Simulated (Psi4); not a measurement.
# H2SZn (SMILES [SH][ZnH]) at M06-2X/def2-SVPD

Aim: the energy change on altering one bond length of H2SZn at M06-2X/def2-SVPD, from 2 runs. 

Program for the calculation: Psi4 1.11.

## (1) The system as given

H2SZn: 4 atoms, total charge 0, spin state singlet. As SMILES, `[SH][ZnH]`. The coordinates come from a PBE0-D4/def2-TZVP relaxation.

Bond lengths: S1–Zn2 2.172 Å, S1–H3 1.345 Å, Zn2–H4 1.532 Å. Angles: S1–Zn2–H4 179.1°, Zn2–S1–H3 92.7°.

## (2) A single-point energy at M06-2X/def2-SVPD

Input file input.json:

```json
{
  "schema_name": "qcschema_input",
  "schema_version": 1,
  "molecule": {
    "schema_name": "qcschema_molecule",
    "schema_version": 2,
    "symbols": ["S", "Zn", "H", "H"],
    "geometry": [-0.14909939, -2.77562973, 0.5837364, -0.64364072, 1.06504964, -0.77856716, 1.92581989, -2.16335847, 1.91769407, -1.02801101, 3.75998807, -1.76122475],
    "molecular_charge": 0,
    "molecular_multiplicity": 1,
    "fix_symmetry": "c1"
  },
  "driver": "energy",
  "model": {
    "method": "m06-2x",
    "basis": "def2-SVPD"
  },
  "keywords": {
    "puream": true,
    "e_convergence": 1e-09,
    "d_convergence": 1e-08,
    "scf_type": "pk",
    "dft_radial_points": 99,
    "dft_spherical_points": 590,
    "scf_properties": ["QUADRUPOLE", "MAYER_INDICES", "LOWDIN_CHARGES"]
  }
}
```

Launch:

```
$ psi4 --qcschema input.json -n 1 --memory 1600MB
```

stdout:

```text
Psi4 1.11 release

   => Loading Basis Set <=

    Name: DEF2-SVPD
    Role: ORBITAL
    Keyword: BASIS

         ---------------------------------------------------------
                                   SCF
                              RKS Reference
                        1 Threads,   1525 MiB Core
         ---------------------------------------------------------

  ==> Geometry <==

    Molecular point group: c1
    Full point group: C1

    Geometry (in Bohr), charge = 0, multiplicity = 1:

[... 87 lines left out ...]
    Weights Tolerance      =       1.00E-15
[... 51 lines left out ...]
   @RKS iter   2: -2129.89840155209322    4.66165e+01   7.27626e-02 ADIIS/DIIS
[... 3 lines left out ...]
   @RKS iter   6: -2178.40108395711195   -6.75007e-04   9.94192e-05 DIIS
[... 3 lines left out ...]
   @RKS iter  10: -2178.40110872243895   -9.77116e-09   3.70771e-07 DIIS
[... 3 lines left out ...]
  Energy and wave function converged.
[... 36 lines left out ...]
    One-Electron Energy =               -3316.4145613039959244
[... 3 lines left out ...]
    VV10 Nonlocal Energy =                  0.0000000000000000
[... 17 lines left out ...]
 Dipole Z            :         -1.3216165            1.3123578           -0.0092586
[... 9 lines left out ...]
 ------------------------------------------------------------------------------------
  Lowdin Charges: (a.u.)
   Center  Symbol    Alpha    Beta     Spin     Total
       1     S     8.03641  8.03641  0.00000 -0.07281
       2    ZN    14.66156 14.66156  0.00000  0.67688
       3     H     0.68928  0.68928  0.00000 -0.37857
       4     H     0.61275  0.61275  0.00000 -0.22550

  Total alpha = 24.00000, Total beta = 24.00000, Total charge = -0.00000

  Mayer Bond Indices:

  Irrep: 1 Size: 4 x 4

                 1                   2                   3                   4

    1     0.00000000000000     0.80244702922341     0.99043769195112     0.09891140969575
    2     0.80244702922341     0.00000000000000     0.00488560763639     0.93566108985940
    3     0.99043769195112     0.00488560763639     0.00000000000000    -0.00258983094473
    4     0.09891140969575     0.93566108985940    -0.00258983094473     0.00000000000000

  Atomic Valences:

 #  #
 Irrep: 1
      1:    1.891796130870274
      2:    1.742993726719193
      3:    0.992733468642783
      4:    1.031982668610415

	total time  =         23 seconds =       0.38 minutes

    Psi4 run time: 0:00:23.18
```

The result, in JSON:

```text
{
 "driver": "energy",
 "model": {
  "method": "m06-2x",
  "basis": "def2-SVPD"
 },
 "success": true,
 "return_result": -2178.4011087230306,
 "properties": {
  "calcinfo_nbasis": 77,
  "calcinfo_nmo": 77,
  "calcinfo_nalpha": 24,
  "calcinfo_nbeta": 24,
  "calcinfo_natom": 4,
  "nuclear_repulsion_energy": 142.09542363415696,
  "return_energy": -2178.4011087230306,
  "scf_one_electron_energy": -3316.414561303996,
  "scf_two_electron_energy": 1042.015129617908,
  "scf_xc_energy": -46.09710067109986,
  "scf_dipole_moment": [0.15956135812062056, 0.473843132690027, -0.009258625764699602],
  "scf_total_energy": -2178.4011087230306,
  "scf_iterations": 13
 }
}
```

Run time: 25 s. Hardware: 1 thread of Intel Xeon Platinum 8259CL at 2.50GHz (Skylake/Cascade Lake), shared host; peak memory 0.79 GiB.

## (3) The distorted shape, same level

Input file h2szn.py:

```python
import psi4

psi4.set_memory('1600 MB')
psi4.set_num_threads(1)
psi4.core.set_output_file('output.dat', False)

geom = psi4.geometry("""
S     -1.80903482    -3.26544674    -0.48342974
Zn    -2.30357615     0.57523263    -1.84573330
H      1.92581989    -2.16335847     1.91769407
H     -2.68794644     3.27017106    -2.82839089
units au
symmetry c1
""")

psi4.set_options({
    'basis': 'def2-SVPD',
    'puream': True,
    'e_convergence': 1e-09,
    'd_convergence': 1e-08,
    'scf_type': 'pk',
    'dft_radial_points': 99,
    'dft_spherical_points': 590,
})

E, wfn = psi4.energy("m06-2x", return_wfn=True)
psi4.oeprop(wfn, "QUADRUPOLE", "MAYER_INDICES", "MULLIKEN_CHARGES")
print(f'total energy {E:.8f} hartree = {E * 27.211386:.5f} eV')
for k, v in sorted(psi4.core.scalar_variables().items()):
    print(f'{k:45s} {v:18.10f}')
```

Launch:

```
$ python h2szn.py
```

output.dat:

```text
=> Loading Basis Set <=

    Name: DEF2-SVPD
    Role: ORBITAL
    Keyword: BASIS

         ---------------------------------------------------------
                                   SCF
                              RKS Reference
                        1 Threads,   1525 MiB Core
         ---------------------------------------------------------

  ==> Geometry <==

    Molecular point group: c1
    Full point group: C1

    Geometry (in Bohr), charge = 0, multiplicity = 1:

[... 137 lines left out ...]
   @RKS iter SAD: -2174.52326088155951   -2.17452e+03   0.00000e+00
[... 4 lines left out ...]
   @RKS iter   5: -2178.25568965611865   -1.55487e-02   1.39904e-03 ADIIS/DIIS
[... 4 lines left out ...]
   @RKS iter  10: -2178.26613591940804   -1.21408e-07   1.20684e-06 DIIS
[... 4 lines left out ...]
  Energy and wave function converged.
[... 37 lines left out ...]
    Two-Electron Energy =                1037.7139803554764512
[... 18 lines left out ...]
 Dipole X            :         -1.9968104            2.1070721            0.1102617
[... 20 lines left out ...]
 Dipole Z            :         -1.8857264            1.8522930           -0.0334334
[... 9 lines left out ...]
 ------------------------------------------------------------------------------------
  Mulliken Charges: (a.u.)
   Center  Symbol    Alpha    Beta     Spin     Total
       1     S     8.32730  8.32730  0.00000 -0.65460
       2    ZN    14.73153 14.73153  0.00000  0.53694
       3     H     0.44060  0.44060  0.00000  0.11881
       4     H     0.50058  0.50058  0.00000 -0.00115

   Total alpha = 24.00000, Total beta = 24.00000, Total charge = -0.00000

  Mayer Bond Indices:

  Irrep: 1 Size: 4 x 4

                 1                   2                   3                   4

    1     0.00000000000000     0.83771324449575     0.96284887596227     0.09796060889684
    2     0.83771324449575     0.00000000000000     0.04674085475533     0.93774130489120
    3     0.96284887596227     0.04674085475533     0.00000000000000    -0.00045325470098
    4     0.09796060889684     0.93774130489120    -0.00045325470098     0.00000000000000

  Atomic Valences:

 #  #
 Irrep: 1
      1:    1.898522729354855
      2:    1.822195404142273
      3:    1.009136476016611
      4:    1.035248659087061
```

On the terminal:

```text
total energy -2178.26613595 hartree = -59273.64064 eV
CURRENT ENERGY                                  -2178.2661359451
CURRENT REFERENCE ENERGY                        -2178.2661359451
DD SOLVATION ENERGY                                 0.0000000000
DFT FUNCTIONAL TOTAL ENERGY                     -2178.2661359451
DFT TOTAL ENERGY                                -2178.2661359451
DFT VV10 ENERGY                                     0.0000000000
DFT XC ENERGY                                     -46.0237485680
GRID ELECTRONS ALPHA                               23.9999999207
GRID ELECTRONS BETA                                23.9999999207
GRID ELECTRONS TOTAL                               47.9999998413
NUCLEAR REPULSION ENERGY                          137.9660050125
ONE-ELECTRON ENERGY                             -3307.9223727450
PCM POLARIZATION ENERGY                             0.0000000000
PE ENERGY                                           0.0000000000
SCF ITERATION ENERGY                            -2178.2661359451
SCF ITERATIONS                                     14.0000000000
SCF TOTAL ENERGY                                -2178.2661359451
TWO-ELECTRON ENERGY                              1037.7139803555
XC GRID RADIAL POINTS                              99.0000000000
XC GRID SPHERICAL POINTS                          590.0000000000
XC GRID TOTAL POINTS                           224839.0000000000
```

Wall time 24 s (1 thread of Intel Xeon Platinum 8259CL at 2.50GHz (Skylake/Cascade Lake), shared host); peak memory 0.78 GiB.

## (4) What came out

Level: M06-2X/def2-SVPD.

| quantity | value |
| --- | --- |
| first shape: total energy | -2178.40111 Eh |
| first shape: dipole moment | 1.27 D |
| first shape: HOMO energy | -8.49 eV |
| first shape: LUMO energy | -0.48 eV |
| first shape: HOMO–LUMO gap | 8.01 eV |
| distorted shape: total energy | -2178.26614 Eh |
| distorted shape: dipole moment | 1.13 D |
| distorted shape: HOMO energy | -8.58 eV |
| distorted shape: LUMO energy | -3.58 eV |
| distorted shape: HOMO–LUMO gap | 5.00 eV |
| energy change with the S1–H3 bond stretched from 1.345 to 2.421 Å | 3.673 eV |

In words: One bond (distorted shape) is far stretched, which a spin-restricted single reference describes badly; a broken-symmetry solution may lie lower. With the S1–H3 bond stretched from 1.345 to 2.421 Å the energy rises by 3.67 eV (354 kJ/mol). The first shape isn't relaxed at this level, so the change isn't measured from a minimum. A restricted reference can't describe the breaking bond well at this length. Mulliken charges (distorted shape) run from -0.65 on S1 to +0.54 on Zn2; in a basis this large or diffuse they mean little.
